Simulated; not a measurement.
# Cs2Cd6Pd (element-swapped structure): how the settings move a single-point run, part 2 of 2

How sensitive is a single-point run of Cs2Cd6Pd (element-swapped structure) to its settings? A reference run comes first, then four runs with altered input.

Reference level DFT PBE, plane waves, PAW, scalar-relativistic, no spin polarisation.

## Step 7: All runs together

The summary covers parts 1 to 2.

```csv
run,ending,energy change,pressure (GPa),gap (eV),force (eV/Å),cycles,time
reference,converged,0,13.3,0.00,3.49,8,3.9 s
"1: mp_grid.grid [2, 2, 2], occupations.method tetrahedron, eigensolver.kind davidson, basis.precision f64",converged,-72.7 meV/atom (σ→0),13.0,0.00,3.51,9,5.8 s
"2: lower_state_search standard, dispersion d3bjatm",converged,-324.5 meV/atom (offset of the dispersion model),11.6,0.00,3.51,8,4.3 s
"3: dr2_threshold 1.0e-05, xc_grid 1",converged,0.0 meV/atom,13.3,0.00,3.49,6,4.8 s
"4: symmetry.detect false, scf.algorithm direct_min, tolerance left out",converged,0.0 meV/atom,13.3,0.00,3.49,6,72 s
```

Residual by cycle in the longest SCF loop of each run; runs are numbered as in the table. The quantity is the density residual dr2, in eV.

```csv
cycle,reference,run 1,run 2,run 3,run 4
1,0.0194,0.0253,0.0194,0.0194,0.0179
2,0.00646,0.00818,0.00646,0.00646,0.0111
3,0.00233,0.00364,0.00233,0.00233,1.8e-4
4,2.6e-4,4.6e-4,2.6e-4,2.6e-4,6.4e-6
5,1.3e-5,7.6e-5,1.3e-5,1.3e-5,8.8e-8
6,1.7e-6,1.2e-5,1.7e-6,1.7e-6,4.1e-9
7,2.7e-7,1.3e-6,2.7e-7,-,-
8,1.9e-8,1.6e-7,1.9e-8,-,-
9,-,2.6e-8,-,-,-
```

What this shows: Of the variants the dearest is «symmetry.detect false, scf.algorithm direct_min, tolerance left out» (72 s), the cheapest «lower_state_search standard, dispersion d3bjatm» (4.3 s), on a shared host. The structure is not at rest: the sound run finds 13 GPa, so these are no properties of the relaxed crystal. 

Caveats on the reference run: its mesh is coarse for a cell with so small a gap or none; the structure is made up and not relaxed.

Time and hardware: 5 timed runs behind this (inputs of 9 atoms) needed 3.9 to 72 s of wall time each (median 4.8 s), on one thread of Intel Xeon 6975P-C (Granite Rapids). Launch command: `dft run input.yaml --threads 1 --pin off --max-ram 2560MiB --backend cpu --events-out ev --progress --plain --runs-dir out`. The machines were shared, so the times are rough. The program was a development build.
